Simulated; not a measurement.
# ScPt3: the cost of one run

Computed with an electronic-structure code (DFT PBEsol, scalar-relativistic, plane waves, PAW, unless a step's input says otherwise).

1 further run of the same task is left out (set aside as unsound or not needed). Runs told in other sessions of the task aren't counted.

### 1 The structure to begin with

The structure is cubic, space group Pm-3m (No. 221). The conventional cell has a = 4.062 Å, b = 4.062 Å, c = 4.062 Å, α = 90.00°, β = 90.00°, γ = 90.00°. Y (site symmetry m-3m) has 12 Pt at 2.87 Å in its first shell of neighbours. Around Pt (site symmetry 4/mmm) lie 4 Y at 2.87 Å and 8 Pt at 2.87 Å.

Coordinates:

```
Y Pt
1.0
     4.06187    0.00000    0.00000
     0.00000    4.06187    0.00000
     0.00000    0.00000    4.06187
Y Pt
1 3
Cartesian
  0.0000 0.0000 0.0000
  0.0000 2.0309 2.0309
  2.0309 0.0000 2.0309
  2.0309 2.0309 0.0000
```

This cell was relaxed beforehand with the same method: volume 16.75 Å³/atom, gap on the mesh none (metal).

### 2 Swap Y → Sc

The start of ScPt3: fractional positions of relaxed YPt3, cell scaled by 0.977, a guess from tabulated radii.

### 3 A first look at the start (ScPt3)

input.yaml

```yaml
crystal:
  lattice:
    - [3.9684942756, 0.0, 0.0]
    - [0.0, 3.9684942756, 0.0]
    - [0.0, 0.0, 3.9684942756]
  atoms:
    - { symbol: Sc, position: [0.0, 0.0, 0.0] }
    - { symbol: Pt, position: [0.0, 0.5, 0.5] }
    - { symbol: Pt, position: [0.5, 0.0, 0.5] }
    - { symbol: Pt, position: [0.5, 0.5, 0.0] }
basis:
  ecutwfc: 420
kpoints:
  mp_grid: { grid: [4, 4, 4] }
hamiltonian:
  xc: pbesol
scf:
  occupations: { method: gaussian, width: 0.1 }
output:
  forces: true
  stress: true
  eigenvalues: true
```

Started as:

```bash
$ dft run input.yaml --threads 1 --pin off --max-ram 2560MiB --backend cpu --events-out ev --progress --plain --runs-dir out
```

What time and memory should one allow on 1 thread of Arm Neoverse V2, shared host?

About 1.3 s, with a peak of 0.31 GiB.
